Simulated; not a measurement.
# wB97M-V/def2-TZVP run of GeH3Cl (chlorogermane)

Aim: the energy change on altering one bond length of GeH3Cl (chlorogermane) at wB97M-V/def2-TZVP, from 2 runs. 

Program for the calculation: unnamed code.

46 further runs of the same task are left out: 6 that didn't finish, 40 set aside as unsound or not needed.

**1. The structure to begin with**

The species is GeH3Cl (5 atoms), meant as a singlet with charge 0. SMILES: `[Cl][GeH3]`. Geometry: relaxed at PBE0-D4/def2-TZVP.

Bond lengths: Cl1–Ge2 2.155 Å, Ge2–H3 1.532 Å, Ge2–H4 1.532 Å, Ge2–H5 1.532 Å. Angles: Cl1–Ge2–H3 107.1°, Cl1–Ge2–H4 107.1°, Cl1–Ge2–H5 107.1°, H3–Ge2–H4 111.7°, H3–Ge2–H5 111.7°, H4–Ge2–H5 111.7°.

**2. A single-point energy at wB97M-V/def2-TZVP**

Input file run.yaml:

```yaml
crystal:
  periodic: [false, false, false]
  atoms:
    - {symbol: Cl, position_ang: [-1.875800, -0.025100, 0.641300]}
    - {symbol: Ge, position_ang: [0.161800, -0.013900, -0.060600]}
    - {symbol: H, position_ang: [0.160400, 0.656200, -1.438100]}
    - {symbol: H, position_ang: [0.619000, -1.473700, -0.140600]}
    - {symbol: H, position_ang: [0.984500, 0.782900, 0.956700]}
basis:
  gaussian: {orbitals: def2-TZVP}
hamiltonian: {xc: {name: wB97M-V}}
accuracy: high
output: {orbitals: {seedname: orbitals}}
```

On the command line:

```bash
dft run run.yaml --threads 1 --pin off --max-ram 3480MiB --events-out events.jsonl --progress --plain --runs-dir runs
```

Output:

```text
Warning: RAYON_NUM_THREADS=1 ignored (pool sized by the plan → 1); use --threads N
Functional definition: wB97M-V
  name "wB97M-V"
  parameter omega = 0.3/bohr
  parameter cx = 0.15
  parameter cx01 = 1.007
  parameter cx10 = 0.259
  parameter css00 = 0.443
  parameter css04 = -1.437
  parameter css10 = -4.535
  parameter css20 = -3.390
  parameter css43 = 4.278
  parameter cos00 = 1.000
  parameter cos10 = 1.358
  parameter cos20 = 2.924
  parameter cos21 = -8.812
  parameter cos60 = -1.390
  parameter cos61 = 9.142
  parameter b = 6.0
  parameter c = 0.01
  gx(w, u) = 1 - cx + cx01*u + cx10*w
  gss(w, u) = css00 + css04*u^4 + css10*w + css20*w^2 + css43*w^4*u^3
  gos(w, u) = cos00 + cos10*w + (cos20 + cos21*u)*w^2 + (cos60 + cos61*u)*w^6
  exchange = spin_sum(e_x_unif_sr(omega)*gx(b97_w, b97_u_x)) + cx*exact_x_sr(omega) + exact_x_lr(omega)
  correlation = spin_sum(e_c_pw_mod_same_spin*gss(b97_w, b97_u_same))
      + integral(e_c_pw_mod_opposite_spin*gos(b97_w_opposite, b97_u_opposite)) + vv10(b, c)
1678 factors; integrals over basis functions are off by at most 4.4e-9 eV
313 factors; integrals over basis functions are off by at most 2.5e-9 eV
mean field evaluation 1: about -69086.2952 eV, gradient 2.0e1 eV
mean field evaluation 2: about -69086.5351 eV, gradient 2.0e1 eV
mean field evaluation 4: about -69086.9064 eV, gradient 6.9e-1 eV
mean field evaluation 8: about -69086.9482 eV, gradient 1.0e-2 eV
mean field evaluation 16: about -69086.9482 eV, gradient 1.3e-6 eV
mean field -69086.94820031 eV, -2538.8985175461 hartree, gradient 2.7e-8 eV, S^2 0.000000; 0 other end points of the search recorded, 0 dependent functions left out
reference -69086.94820420 eV, -2538.8985176889 hartree; 26, 26 occupied and 77, 77 virtual orbitals, 1678 factors
Total energy: -69086.94820420 eV, -2538.8985176889 hartree
```

Wall time 49 s (1 thread of Arm Neoverse V1, shared host); peak memory 0.5 GiB.

**3. The distorted shape, same level**

Input file input.yaml:

```yaml
basis:
  gaussian:
    orbitals: def2-TZVP
crystal:
  periodic: [false, false, false]
  atoms:
    - {symbol: Cl, position_ang: [-2.863033, -0.981253, -0.579451]}
    - {symbol: Ge, position_ang: [-0.825433, -0.970053, -1.281351]}
    - {symbol: H, position_ang: [-0.826833, -0.299953, -2.658851]}
    - {symbol: H, position_ang: [-0.368233, -2.429853, -1.361351]}
    - {symbol: H, position_ang: [0.984500, 0.782900, 0.956700]}
hamiltonian:
  xc: {name: wB97M-V}
accuracy: high
output: {orbitals: {seedname: orbitals}}
```

On the command line:

```bash
dft run input.yaml --threads 1 --pin off --max-ram 3480MiB --events-out events.jsonl --progress --plain --runs-dir runs
```

Output:

```text
Warning: RAYON_NUM_THREADS=1 ignored (pool sized by the plan → 1); use --threads N
Functional definition: wB97M-V
  name "wB97M-V"
  parameter omega = 0.3/bohr
  parameter cx = 0.15
  parameter cx01 = 1.007
  parameter cx10 = 0.259
  parameter css00 = 0.443
  parameter css04 = -1.437
  parameter css10 = -4.535
  parameter css20 = -3.390
  parameter css43 = 4.278
  parameter cos00 = 1.000
  parameter cos10 = 1.358
  parameter cos20 = 2.924
  parameter cos21 = -8.812
  parameter cos60 = -1.390
  parameter cos61 = 9.142
  parameter b = 6.0
  parameter c = 0.01
  gx(w, u) = 1 - cx + cx01*u + cx10*w
  gss(w, u) = css00 + css04*u^4 + css10*w + css20*w^2 + css43*w^4*u^3
  gos(w, u) = cos00 + cos10*w + (cos20 + cos21*u)*w^2 + (cos60 + cos61*u)*w^6
  exchange = spin_sum(e_x_unif_sr(omega)*gx(b97_w, b97_u_x)) + cx*exact_x_sr(omega) + exact_x_lr(omega)
  correlation = spin_sum(e_c_pw_mod_same_spin*gss(b97_w, b97_u_same))
      + integral(e_c_pw_mod_opposite_spin*gos(b97_w_opposite, b97_u_opposite)) + vv10(b, c)
1628 factors; integrals over basis functions are off by at most 4.6e-9 eV
328 factors; integrals over basis functions are off by at most 1.8e-9 eV
mean field evaluation 1: about -69080.3642 eV, gradient 2.4e1 eV
mean field evaluation 2: about -69079.5730 eV, gradient 3.2e1 eV
mean field evaluation 4: about -69082.1804 eV, gradient 9.6e-1 eV
mean field evaluation 8: about -69082.2157 eV, gradient 8.1e-2 eV
mean field evaluation 16: about -69082.2157 eV, gradient 1.1e-4 eV
mean field -69082.21570822 eV, -2538.7246016696 hartree, gradient 7.6e-8 eV, S^2 0.000000; 0 other end points of the search recorded, 0 dependent functions left out
reference -69082.21571256 eV, -2538.7246018289 hartree; 26, 26 occupied and 77, 77 virtual orbitals, 1628 factors
Total energy: -69082.21571256 eV, -2538.7246018289 hartree
```

Wall time 51 s (1 thread of Arm Neoverse V1, shared host); peak memory 0.49 GiB.

**4. Outcome**

At wB97M-V/def2-TZVP:

```
                                                          quantity           value
                                         first shape: total energy  -2538.89852 Eh
                                          first shape: HOMO energy       -11.03 eV
                                          first shape: LUMO energy         1.63 eV
                                        first shape: HOMO–LUMO gap        12.66 eV
                                     distorted shape: total energy  -2538.72460 Eh
                                      distorted shape: HOMO energy        -8.37 eV
                                      distorted shape: LUMO energy        -2.69 eV
                                    distorted shape: HOMO–LUMO gap         5.68 eV
energy change with the Ge2–H5 bond stretched from 1.532 to 3.370 Å        4.732 eV
```

In words: With the Ge2–H5 bond stretched from 1.532 to 3.370 Å the energy rises by 4.73 eV (109 kcal/mol). The first shape isn't relaxed at this level, so the change isn't measured from a minimum. A restricted reference can't describe the breaking bond well at this length.
